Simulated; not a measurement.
**AcSb (P6_3/mmc, relaxed from a wurtzite start): response to moved atoms and strain**

How does AcSb (P6_3/mmc, relaxed from a wurtzite start) push back when it is distorted? Each run changes the relaxed cell in one way. The cell was built by placing the elements on the sites of a structure type; the runs don't test whether it is the stable form.

Program: an electronic-structure code. Level of theory: DFT PBE, scalar-relativistic, plane waves, PAW. These are calculated values, not measurements.

1 further run of the same task is left out (it didn't finish).

**1. Starting point**

The structure is hexagonal, space group P6_3/mmc (No. 194). The conventional cell has a = 5.756 Å, b = 5.756 Å, c = 6.739 Å, α = 90.00°, β = 90.00°, γ = 120.00°. Around Ac (site symmetry -6m2) lie 5 Sb at 3.32 to 3.37 Å. Sb (site symmetry -6m2) has 5 Ac at 3.32 to 3.37 Å as nearest neighbours.

Coordinates:

```
CELL_PARAMETERS angstrom
5.75629 0.00000 0.00000
-2.87814 4.98509 0.00000
0.00000 0.00000 6.73914
ATOMIC_POSITIONS crystal
Ac 0.66667 0.33333 0.06253
Ac 0.33333 0.66667 0.56253
Sb 0.66667 0.33333 0.56267
Sb 0.33333 0.66667 0.06267
```

This cell comes from an earlier session at PBE: 48.346 Å³/atom at -0.11 GPa, on a 8×8×6 mesh.

The changes: atom 1 (Ac) moved 0.05 Å along y; atom 3 (Sb) moved 0.08 Å along z; strain e6 = -0.01, atoms carried along; strain e2 = +0.02, atoms carried along.

**2. Atom 1 (Ac) moved 0.05 Å along y**

The input, input.yaml:

```yaml
crystal:
  lattice:
    - [5.7562885156, 0.0, 0.0]
    - [-2.8781442578, 4.985092086, 0.0]
    - [0.0, 0.0, 6.7391375377]
  atoms:
    - { symbol: Ac, position: [0.6716816192, 0.3433632383, 0.0625334548] }
    - { symbol: Ac, position: [0.3333333333, 0.6666666667, 0.5625334548] }
    - { symbol: Sb, position: [0.6666666667, 0.3333333333, 0.5626665452] }
    - { symbol: Sb, position: [0.3333333333, 0.6666666667, 0.0626665452] }
basis:
  ecutwfc: 600
  ecutrho_ratio: 5
kpoints:
  mp_grid: { grid: [8, 8, 6] }
hamiltonian:
  xc: pbe
scf:
  occupations: { method: gaussian, width: 0.05 }
output:
  forces: true
  stress: true
  eigenvalues: true
```

Output (excerpt; [...] marks lines left out):

```text
Warning: RAYON_NUM_THREADS=2 ignored (pool sized by the plan → 2); use --threads N
[...]
Pseudopotentials: kind: paw
Pseudopotential: Ac, paw, valence charge 21, recommended cutoff 590 eV (normal), Ac.paw
Pseudopotential: Sb, paw, valence charge 15, recommended cutoff 420 eV (normal), Sb.paw
Functional definition: PBE
[...]
Crystal: 4 atoms, lattice volume = 193.384 Å³
Basis set: ecut = 600 eV, 6459 PW (Γ), exchange–correlation on 108×108×128 points (8 copies of the dense FFT grid, shifted against one another)
Bands: 44, of which v1, the nominal top of the filled ones, is band 36 counted from 1 (35 counted from 0)
Symmetry: 2 space group operations
Space group: Cm (ITA 8), of the structure as read, at distance tolerance 5.8e-5 Å
k-points: 114 of 384 (time reversal used)
[...]
SCF iter   1: F=—  HF=-45043.339483 eV  |F-HF|=—  |Δ(HF+E_count)|=         —  Δρ=3.33e-2  dr2=3.49e0  ethr=3.10e-3  ⟨swp⟩=14.9  Hψ=29623  notcnv=0  defer=17
[...]
SCF iter   9: F=-45042.113004 eV  HF=-45042.113004 eV  |F-HF|=2.38e-8  |Δ(HF+E_count)|=   7.91e-7  Δρ=2.66e-6  dr2=1.33e-8  ethr=1.39e-10  ⟨swp⟩=18.6  Hψ=30176  notcnv=0
[...]
SCF converged after 9 iterations
Free energy (F): -45042.113004 eV
[...]
E sigma→0 (E₀):  -45042.112995 eV
Entropy (-TS):   -0.000017 eV (-0.004 meV/atom)
Fermi energy:    7.961716 eV
[...]
--- Forces (eV/Å), atoms counted from 1 ---
  atom   1  Ac     0.00000000    -0.20756553     0.00234383
  atom   2  Ac     0.00000000     0.02963135     0.00234669
  atom   3  Sb     0.00000000     0.01674386    -0.00234861
  atom   4  Sb     0.00000000     0.16112527    -0.00235015
[...]
--- Stress (GPa, compression-positive) ---
        0.122635       0.000000       0.000000
        0.000000      -0.373583       0.000239
        0.000000       0.000239      -0.060153
  P = ⅓ Tr σ = -0.1037 GPa (-1.037 kbar)
--- Band table (eV; the first three rows and the last of 114) ---
[...]
```

It took 56 s on 2 threads of an x86-64 CPU, shared host; peak memory 1.7 GiB.

This gives: volume 48.346 Å³/atom, pressure -0.10 GPa, gap on the mesh 0.17 eV.

Forces on the atoms, as numbers:

```tsv
atom	x (eV/Å)	y (eV/Å)	z (eV/Å)
Ac1	0.000	-0.208	0.002
Ac2	0.000	0.030	0.002
Sb3	0.000	0.017	-0.002
Sb4	0.000	0.161	-0.002
```

**3. Atom 3 (Sb) moved 0.08 Å along z**

Changes to input.yaml since step 2:

```diff
@@ -6,5 +6,5 @@
   atoms:
-    - { symbol: Ac, position: [0.6716816192, 0.3433632383, 0.0625334548] }
+    - { symbol: Ac, position: [0.6666666667, 0.3333333333, 0.0625334548] }
     - { symbol: Ac, position: [0.3333333333, 0.6666666667, 0.5625334548] }
-    - { symbol: Sb, position: [0.6666666667, 0.3333333333, 0.5626665452] }
+    - { symbol: Sb, position: [0.6666666667, 0.3333333333, 0.5745375004] }
     - { symbol: Sb, position: [0.3333333333, 0.6666666667, 0.0626665452] }
```

Output (excerpt; [...] marks lines left out):

```text
Warning: RAYON_NUM_THREADS=2 ignored (pool sized by the plan → 2); use --threads N
[...]
[... 4 set-up lines as earlier in the session ...]
[...]
Crystal: 4 atoms, lattice volume = 193.384 Å³
Basis set: ecut = 600 eV, 6459 PW (Γ), exchange–correlation on 108×108×128 points (8 copies of the dense FFT grid, shifted against one another)
Bands: 44, of which v1, the nominal top of the filled ones, is band 36 counted from 1 (35 counted from 0)
Symmetry: 6 space group operations
Space group: P3m1 (ITA 156), of the structure as read, at distance tolerance 5.8e-5 Å
k-points: 50 of 384 (time reversal used)
[...]
SCF iter   1: F=—  HF=-45043.336727 eV  |F-HF|=—  |Δ(HF+E_count)|=         —  Δρ=3.34e-2  dr2=3.51e0  ethr=3.10e-3  ⟨swp⟩=14.8  Hψ=12884  notcnv=0  defer=9
[...]
SCF iter   9: F=-45042.106398 eV  HF=-45042.106398 eV  |F-HF|=8.29e-8  |Δ(HF+E_count)|=   1.04e-6  Δρ=3.58e-6  dr2=3.52e-8  ethr=1.39e-10  ⟨swp⟩=18.2  Hψ=13916  notcnv=0
[...]
SCF converged after 9 iterations
Free energy (F): -45042.106398 eV
[...]
E sigma→0 (E₀):  -45042.106394 eV
Entropy (-TS):   -0.000009 eV (-0.002 meV/atom)
Fermi energy:    7.971092 eV
[...]
--- Forces (eV/Å), atoms counted from 1 ---
  atom   1  Ac    -0.00000000     0.00000000     0.21765025
  atom   2  Ac     0.00000000    -0.00000000     0.00478727
  atom   3  Sb     0.00000000     0.00000000    -0.29764825
  atom   4  Sb     0.00000000    -0.00000000     0.07522354
[...]
--- Stress (GPa, compression-positive) ---
       -0.160827       0.000000      -0.000000
        0.000000      -0.160827       0.000000
        0.000000       0.000000       0.059061
  P = ⅓ Tr σ = -0.0875 GPa (-0.875 kbar)
--- Band table (eV; the first three rows and the last of 50) ---
[...]
```

Run time: 27 s. Hardware: 2 threads of an x86-64 CPU, shared host; peak memory 1.2 GiB.

In short: volume 48.346 Å³/atom, pressure -0.09 GPa, gap on the mesh 0.19 eV.

Forces on the atoms, as numbers:

```tsv
atom	x (eV/Å)	y (eV/Å)	z (eV/Å)
Ac1	0.000	0.000	0.218
Sb3	0.000	0.000	-0.298
Sb4	0.000	0.000	0.075
```

**4. Strain e6 = -0.01, atoms carried along**

The input, input.yaml:

```yaml
crystal:
  lattice:
    - [5.7562885156, -0.0287814426, 0.0]
    - [-2.9030697182, 4.9994828073, 0.0]
    - [0.0, 0.0, 6.7391375377]
  atoms:
    - { symbol: Ac, position: [0.6666666667, 0.3333333333, 0.0625334548] }
    - { symbol: Ac, position: [0.3333333333, 0.6666666667, 0.5625334548] }
    - { symbol: Sb, position: [0.6666666667, 0.3333333333, 0.5626665452] }
    - { symbol: Sb, position: [0.3333333333, 0.6666666667, 0.0626665452] }
basis:
  ecutwfc: 600
  ecutrho_ratio: 5
kpoints:
  mp_grid: { grid: [8, 8, 6] }
hamiltonian:
  xc: pbe
scf:
  occupations: { method: gaussian, width: 0.05 }
output:
  forces: true
  stress: true
  eigenvalues: true
```

Output (excerpt; [...] marks lines left out):

```text
Warning: RAYON_NUM_THREADS=2 ignored (pool sized by the plan → 2); use --threads N
[...]
[... 4 set-up lines as earlier in the session ...]
[...]
Crystal: 4 atoms, lattice volume = 193.379 Å³
Basis set: ecut = 600 eV, 6479 PW (Γ), exchange–correlation on 108×108×128 points (8 copies of the dense FFT grid, shifted against one another)
Bands: 44, of which v1, the nominal top of the filled ones, is band 36 counted from 1 (35 counted from 0)
[... 1 set-up line as earlier in the session ...]
Space group: P21 (ITA 4), of the structure as read, at distance tolerance 5.8e-5 Å
k-points: 136 of 384 (time reversal used)
[...]
SCF iter   1: F=—  HF=-45043.342909 eV  |F-HF|=—  |Δ(HF+E_count)|=         —  Δρ=3.33e-2  dr2=3.49e0  ethr=3.10e-3  ⟨swp⟩=14.8  Hψ=34958  notcnv=0  defer=16
[...]
SCF iter   9: F=-45042.117270 eV  HF=-45042.117270 eV  |F-HF|=2.18e-8  |Δ(HF+E_count)|=   7.66e-7  Δρ=2.36e-6  dr2=1.07e-8  ethr=1.39e-10  ⟨swp⟩=18.4  Hψ=36334  notcnv=0
[...]
SCF converged after 9 iterations
Free energy (F): -45042.117270 eV
[...]
E sigma→0 (E₀):  -45042.117259 eV
Entropy (-TS):   -0.000020 eV (-0.005 meV/atom)
Fermi energy:    7.963648 eV
[...]
--- Forces (eV/Å), atoms counted from 1 ---
  atom   1  Ac    -0.06107784    -0.00099905     0.00234841
  atom   2  Ac     0.06107784     0.00099905     0.00234841
  atom   3  Sb    -0.05643325    -0.00089872    -0.00235191
  atom   4  Sb     0.05643325     0.00089872    -0.00235191
[...]
--- Stress (GPa, compression-positive) ---
       -0.136528       0.166481       0.000000
        0.166481      -0.142027       0.000000
        0.000000       0.000000      -0.057801
  P = ⅓ Tr σ = -0.1121 GPa (-1.121 kbar)
--- Band table (eV; the first three rows and the last of 136) ---
[...]
```

Wall time 68 s (2 threads of an x86-64 CPU, shared host); peak memory 1.9 GiB.

This gives: volume 48.345 Å³/atom, pressure -0.11 GPa, gap on the mesh 0.17 eV.

Forces on the atoms, as numbers:

```tsv
atom	x (eV/Å)	y (eV/Å)	z (eV/Å)
Ac1	-0.061	-0.001	0.002
Ac2	0.061	0.001	0.002
Sb3	-0.056	-0.001	-0.002
Sb4	0.056	0.001	-0.002
```

**5. Strain e2 = +0.02, atoms carried along**

Changes to input.yaml since step 4:

```diff
@@ -2,4 +2,4 @@
   lattice:
-    - [5.7562885156, -0.0287814426, 0.0]
-    - [-2.9030697182, 4.9994828073, 0.0]
+    - [5.7562885156, 0.0, 0.0]
+    - [-2.8781442578, 5.0847939277, 0.0]
     - [0.0, 0.0, 6.7391375377]
```

Output (excerpt; [...] marks lines left out):

```text
Warning: RAYON_NUM_THREADS=2 ignored (pool sized by the plan → 2); use --threads N
[...]
[... 4 set-up lines as earlier in the session ...]
[...]
Crystal: 4 atoms, lattice volume = 197.251 Å³
Basis set: ecut = 600 eV, 6577 PW (Γ), exchange–correlation on 108×108×128 points (8 copies of the dense FFT grid, shifted against one another)
Bands: 44, of which v1, the nominal top of the filled ones, is band 36 counted from 1 (35 counted from 0)
Symmetry: 4 space group operations
Space group: Cmc21 (ITA 36), of the structure as read, at distance tolerance 5.8e-5 Å
k-points: 84 of 384 (time reversal used)
[...]
SCF iter   1: F=—  HF=-45043.319573 eV  |F-HF|=—  |Δ(HF+E_count)|=         —  Δρ=3.29e-2  dr2=3.50e0  ethr=3.10e-3  ⟨swp⟩=15.1  Hψ=21703  notcnv=0  defer=6
[...]
SCF iter   9: F=-45042.101003 eV  HF=-45042.101003 eV  |F-HF|=3.11e-8  |Δ(HF+E_count)|=   9.57e-7  Δρ=2.98e-6  dr2=1.73e-8  ethr=1.39e-10  ⟨swp⟩=18.2  Hψ=23265  notcnv=0
[...]
SCF converged after 9 iterations
Free energy (F): -45042.101003 eV
[...]
E sigma→0 (E₀):  -45042.100997 eV
Entropy (-TS):   -0.000011 eV (-0.003 meV/atom)
Fermi energy:    7.775079 eV
[...]
--- Forces (eV/Å), atoms counted from 1 ---
  atom   1  Ac     0.00000000    -0.10096307     0.00248335
  atom   2  Ac     0.00000000     0.10096307     0.00248335
  atom   3  Sb     0.00000000    -0.09375295    -0.00248448
  atom   4  Sb     0.00000000     0.09375295    -0.00248448
[...]
--- Stress (GPa, compression-positive) ---
       -0.668160       0.000000       0.000000
        0.000000      -1.251772       0.000000
        0.000000       0.000000      -0.278629
  P = ⅓ Tr σ = -0.7329 GPa (-7.329 kbar)
--- Band table (eV; the first three rows and the last of 84) ---
[...]
```

Wall time 45 s (2 threads of an x86-64 CPU, shared host); peak memory 1.5 GiB.

In short: volume 49.313 Å³/atom, pressure -0.73 GPa, gap on the mesh 0.18 eV.

Forces on the atoms, as numbers:

```tsv
atom	x (eV/Å)	y (eV/Å)	z (eV/Å)
Ac1	0.000	-0.101	0.002
Ac2	0.000	0.101	0.002
Sb3	0.000	-0.094	-0.002
Sb4	0.000	0.094	-0.002
```

**6. Results**

| change | change of free energy (meV/atom) | largest force (eV/Å) | largest change of stress (GPa) |
| --- | --- | --- | --- |
| atom 1 (Ac) moved 0.05 Å along y | 1.32 | 0.208 | 0.27 |
| atom 3 (Sb) moved 0.08 Å along z | 2.97 | 0.298 | 0.12 |
| strain e6 = -0.01, atoms carried along | 0.25 | 0.061 | 0.17 |
| strain e2 = +0.02, atoms carried along | 4.32 | 0.101 | 1.11 |

Moving atom 1 by 0.05 Å meets a restoring force of 0.208 eV/Å along the move, a force constant of about 4.2 eV/Å². Moving atom 3 by 0.08 Å meets a restoring force of 0.295 eV/Å along the move, a force constant of about 3.7 eV/Å². The strain e6 = -0.01 changes that stress component by +0.17 GPa (compression positive), a ratio of 17 GPa; that is a secant over a finite strain with the atoms carried along, not the elastic constant. The strain e2 = +0.02 changes that stress component by -1.11 GPa (compression positive), a ratio of 55 GPa; that is a secant over a finite strain with the atoms carried along, not the elastic constant. No change lowers the energy by more than 0.5 meV/atom; other distortions weren't tried. Spin–orbit coupling is left out, though the cell holds Ac; in elements this heavy it can shift levels and gaps by tenths of an eV.
